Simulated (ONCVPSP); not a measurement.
# Probing ONCVPSP with odd inputs (Th, ONCV), part 2 of 2

A potential is built and tested first. Its input is then changed in one place at a time, on purpose and often against sense, to learn how the program reacts.

ONCVPSP 4.0.1; LDA (Perdew-Zunger), scalar-relativistic. Earlier steps stand in the parts before.

**7. Changed on purpose: rc of l = 3 set to 5.90 bohr**

Input file Th.dat:

```
# ATOM AND REFERENCE CONFIGURATION
# atsym  z   nc   nv     iexc    psfile
  Th 90.00   13    4        3      upf
#
#   n    l    f
    1    0    2.00
    2    0    2.00
    2    1    6.00
    3    0    2.00
    3    1    6.00
    3    2   10.00
    4    0    2.00
    4    1    6.00
    4    2   10.00
    4    3   14.00
    5    0    2.00
    5    1    6.00
    5    2   10.00
    6    0    2.00
    6    1    6.00
    6    2    2.00
    7    0    2.00
#
# PSEUDOPOTENTIAL AND OPTIMIZATION
# lmax
    3
#
#   l,   rc,      ep,       ncon, nbas, qcut
    0    2.95    0.00    4    9    4.90
    1    2.15    0.00    5    9    4.60
    2    2.80    0.00    3    8    3.80
    3    5.90    0.32    5   10    4.20
#
# LOCAL POTENTIAL
# lloc, lpopt,  rc(5),   dvloc0
    4    5    1.35    1.00
#
# VANDERBILT-KLEINMAN-BYLANDER PROJECTORs
# l, nproj, debl
    0    2    1.40
    1    3    3.70
    2    2    1.00
    3    1    0.60
#
# MODEL CORE CHARGE
# icmod, fcfact, rcfact
    2    0.65    0.65
#
# LOG DERIVATIVE ANALYSIS
# epsh1, epsh2, depsh
   -3.00    5.00    0.02
#
# OUTPUT GRID
# rlmax, drl
    6.00    0.01
#
# TEST CONFIGURATIONS
# ncnf
    4
# nvcnf
#   n    l    f
    4
    6    0    2.00
    6    1    6.00
    6    2    2.00
    7    0    1.00
#
    4
    6    0    2.00
    6    1    6.00
    6    2    2.00
    7    0    0.00
#
    4
    6    0    2.00
    6    1    6.00
    6    2    1.00
    7    0    0.00
#
    4
    6    0    2.00
    6    1    6.00
    6    2    3.00
    7    0    0.00
#
```

On the command line:

```sh
oncvpsp.x < Th.dat > Th.out
```

Output in Th.out (without the consistency checks and plot data):

```text
[... the first 324 lines are left out ...]
   4   0  2.0000  -48.03641101
   4   1  6.0000  -36.87789565
   4   2 10.0000  -25.32952770
   4   3 14.0000  -12.95645538
   5   0  2.0000  -11.24962170
   5   1  6.0000   -7.83770112
   5   2 10.0000   -4.17637279
   6   0  2.0000   -2.51817132   -2.52245714   -4.29D-03
   6   1  6.0000   -1.66969303   -1.66978865   -9.56D-05
   6   2  1.0000   -0.84814103   -0.84781319    3.28D-04

    Total energies and differences
      AE_ref= -2.64342687D+04  AE_tst= -2.64328500D+04  dif=  1.42D+00
      PS_ref= -3.63968025D+01  PS_tst= -3.49776111D+01  dif=  1.42D+00
      PSP excitation error= -5.32D-04

Test configuration 4

   n   l     f        eae           eps        diff
   1   0  2.0000-4041.92040936
   2   0  2.0000 -749.69464590
   2   1  6.0000 -627.34288865
   3   0  2.0000 -188.01649236
   3   1  6.0000 -153.87755140
   3   2 10.0000 -123.29353427
   4   0  2.0000  -47.37186248
   4   1  6.0000  -36.21352556
   4   2 10.0000  -24.66520227
   4   3 14.0000  -12.29220771
   5   0  2.0000  -10.58820163
   5   1  6.0000   -7.17728852
   5   2 10.0000   -3.51761292
   6   0  2.0000   -1.87187178   -1.87815343   -6.28D-03
   6   1  6.0000   -1.04119522   -1.04202736   -8.32D-04
   6   2  3.0000   -0.29498709   -0.29478512    2.02D-04

    Total energies and differences
      AE_ref= -2.64342687D+04  AE_tst= -2.64339712D+04  dif=  2.97D-01
      PS_ref= -3.63968025D+01  PS_tst= -3.60983580D+01  dif=  2.98D-01
      PSP excitation error= -1.02D-03
```

It took 5.3 s on 1 thread, shared host.

The program runs through. It prints 1 bound and 3 positive-energy ghost lines; the largest excitation error is 27.8 meV, against 27.8 meV before the change. Its log warns, though: "3 0.843947 0.661798 14.19 WARNING - GHOST(+)". Levels of the reference alone can't show what the change does to scattering or transferability.

**8. Odd change: qcut of l = 1 set to 0.30**

Input file Th.dat:

```
# ATOM AND REFERENCE CONFIGURATION
# atsym  z   nc   nv     iexc    psfile
  Th 90.00   13    4        3      upf
#
#   n    l    f
    1    0    2.00
    2    0    2.00
    2    1    6.00
    3    0    2.00
    3    1    6.00
    3    2   10.00
    4    0    2.00
    4    1    6.00
    4    2   10.00
    4    3   14.00
    5    0    2.00
    5    1    6.00
    5    2   10.00
    6    0    2.00
    6    1    6.00
    6    2    2.00
    7    0    2.00
#
# PSEUDOPOTENTIAL AND OPTIMIZATION
# lmax
    3
#
#   l,   rc,      ep,       ncon, nbas, qcut
    0    2.95    0.00    4    9    4.90
    1    2.15    0.00    5    9    0.30
    2    2.80    0.00    3    8    3.80
    3    2.65    0.32    5   10    4.20
#
# LOCAL POTENTIAL
# lloc, lpopt,  rc(5),   dvloc0
    4    5    1.35    1.00
#
# VANDERBILT-KLEINMAN-BYLANDER PROJECTORs
# l, nproj, debl
    0    2    1.40
    1    3    3.70
    2    2    1.00
    3    1    0.60
#
# MODEL CORE CHARGE
# icmod, fcfact, rcfact
    2    0.65    0.65
#
# LOG DERIVATIVE ANALYSIS
# epsh1, epsh2, depsh
   -3.00    5.00    0.02
#
# OUTPUT GRID
# rlmax, drl
    6.00    0.01
#
# TEST CONFIGURATIONS
# ncnf
    4
# nvcnf
#   n    l    f
    4
    6    0    2.00
    6    1    6.00
    6    2    2.00
    7    0    1.00
#
    4
    6    0    2.00
    6    1    6.00
    6    2    2.00
    7    0    0.00
#
    4
    6    0    2.00
    6    1    6.00
    6    2    1.00
    7    0    0.00
#
    4
    6    0    2.00
    6    1    6.00
    6    2    3.00
    7    0    0.00
#
```

On the command line:

```sh
oncvpsp.x < Th.dat > Th.out
```

The output, Th.out (without the consistency checks and plot data):

```text
[... the first 350 lines are left out ...]
   4   1  6.0000  -36.21352556
   4   2 10.0000  -24.66520227
   4   3 14.0000  -12.29220771
   5   0  2.0000  -10.58820163
   5   1  6.0000   -7.17728852
   5   2 10.0000   -3.51761292
   6   0  2.0000   -1.87187178   -1.87800075   -6.13D-03
   6   1  6.0000   -1.04119522   -1.04222996   -1.03D-03
   6   2  3.0000   -0.29498709   -0.29475729    2.30D-04

    Total energies and differences
      AE_ref= -2.64342687D+04  AE_tst= -2.64339712D+04  dif=  2.97D-01
      PS_ref= -3.64515425D+01  PS_tst= -3.61530919D+01  dif=  2.98D-01
      PSP excitation error= -1.03D-03
```

Wall time 5.3 s (1 thread, shared host).

The program runs through. It prints 1 bound and 3 positive-energy ghost lines; the largest excitation error is 28.0 meV, against 27.8 meV before the change. Its log warns, though: "1 0.259293 8.269511 107.93 WARNING - GHOST(+)". Levels of the reference alone can't show what the change does to scattering or transferability.

**9. Changed on purpose: lloc set to 1**

Input file Th.dat:

```
# ATOM AND REFERENCE CONFIGURATION
# atsym  z   nc   nv     iexc    psfile
  Th 90.00   13    4        3      upf
#
#   n    l    f
    1    0    2.00
    2    0    2.00
    2    1    6.00
    3    0    2.00
    3    1    6.00
    3    2   10.00
    4    0    2.00
    4    1    6.00
    4    2   10.00
    4    3   14.00
    5    0    2.00
    5    1    6.00
    5    2   10.00
    6    0    2.00
    6    1    6.00
    6    2    2.00
    7    0    2.00
#
# PSEUDOPOTENTIAL AND OPTIMIZATION
# lmax
    3
#
#   l,   rc,      ep,       ncon, nbas, qcut
    0    2.95    0.00    4    9    4.90
    1    2.15    0.00    5    9    4.60
    2    2.80    0.00    3    8    3.80
    3    2.65    0.32    5   10    4.20
#
# LOCAL POTENTIAL
# lloc, lpopt,  rc(5),   dvloc0
    1    5    1.35    1.00
#
# VANDERBILT-KLEINMAN-BYLANDER PROJECTORs
# l, nproj, debl
    0    2    1.40
    1    3    3.70
    2    2    1.00
    3    1    0.60
#
# MODEL CORE CHARGE
# icmod, fcfact, rcfact
    2    0.65    0.65
#
# LOG DERIVATIVE ANALYSIS
# epsh1, epsh2, depsh
   -3.00    5.00    0.02
#
# OUTPUT GRID
# rlmax, drl
    6.00    0.01
#
# TEST CONFIGURATIONS
# ncnf
    4
# nvcnf
#   n    l    f
    4
    6    0    2.00
    6    1    6.00
    6    2    2.00
    7    0    1.00
#
    4
    6    0    2.00
    6    1    6.00
    6    2    2.00
    7    0    0.00
#
    4
    6    0    2.00
    6    1    6.00
    6    2    1.00
    7    0    0.00
#
    4
    6    0    2.00
    6    1    6.00
    6    2    3.00
    7    0    0.00
#
```

On the command line:

```sh
oncvpsp.x < Th.dat > Th.out
```

Output in Th.out (without the consistency checks and plot data):

```text
[... the first 292 lines are left out ...]
   4   1  6.0000  -36.21352556
   4   2 10.0000  -24.66520227
   4   3 14.0000  -12.29220771
   5   0  2.0000  -10.58820163
   5   1  6.0000   -7.17728852
   5   2 10.0000   -3.51761292
   6   0  2.0000   -1.87187178   -1.87758569   -5.71D-03
   6   1  6.0000   -1.04119522   -1.04198349   -7.88D-04
   6   2  3.0000   -0.29498709   -0.29479645    1.91D-04

    Total energies and differences
      AE_ref= -2.64342687D+04  AE_tst= -2.64339712D+04  dif=  2.97D-01
      PS_ref= -3.63958092D+01  PS_tst= -3.60974417D+01  dif=  2.98D-01
      PSP excitation error= -9.46D-04
```

Wall time 4.2 s (1 thread, shared host).

The program runs through. It prints 0 bound and 0 positive-energy ghost lines; the largest excitation error is 25.7 meV, against 27.8 meV before the change. Levels of the reference alone can't show what the change does to scattering or transferability.

**10. Results**

The summary covers parts 1 to 2.

The unchanged input:

| quantity | value |
| --- | --- |
| cutoffs for 1 and 0.1 mHa per electron, occupied waves | 12 Ha and 50 Ha |
| bound ghosts | s at -85.65 eV |
| GHOST(+) flags | p at 208 eV, d at 73 eV, f at 75 eV |
| largest test error (AE − PS) | -28 meV, for 6s2 6p6 6d3 7s0 |
| largest phase difference near zero energy, channels read | 0.059 rad |
| rms error of d²Exc/dn², without and with the model core | 5.78 and 0.98 mHa |
| projector energies reset by the program | f: -0.147 Ha |

| odd change | end |
| --- | --- |
| model core set to icmod 1, fcfact 0.00, rcfact 0.00 | refused |
| rc of l = 3 set to 5.90 bohr | ran through |
| qcut of l = 1 set to 0.30 | ran through |
| lloc set to 1 | ran through |

The unchanged input by itself. It has a bound ghost (s), a state that the atom doesn't have, and that rules the file out. By total energies transferability is fair: the largest error is 28 meV on 8.1 eV, for 6s2 6p6 6d3 7s0. By its cutoff, 12 Ha for the looser tolerance, it is soft on the atom at that tolerance. The tighter tolerance needs 50 Ha, and converged work needs a cutoff nearer that. At the looser tolerance the 6p wave is the slowest; 7s needs 7 Ha. That counts occupied waves only; other projectors can need more. Of the channels read, f scatters worst near zero energy, by up to 0.06 rad.

3 of the 4 changed inputs ran to the end; their files were not put through the further tests.
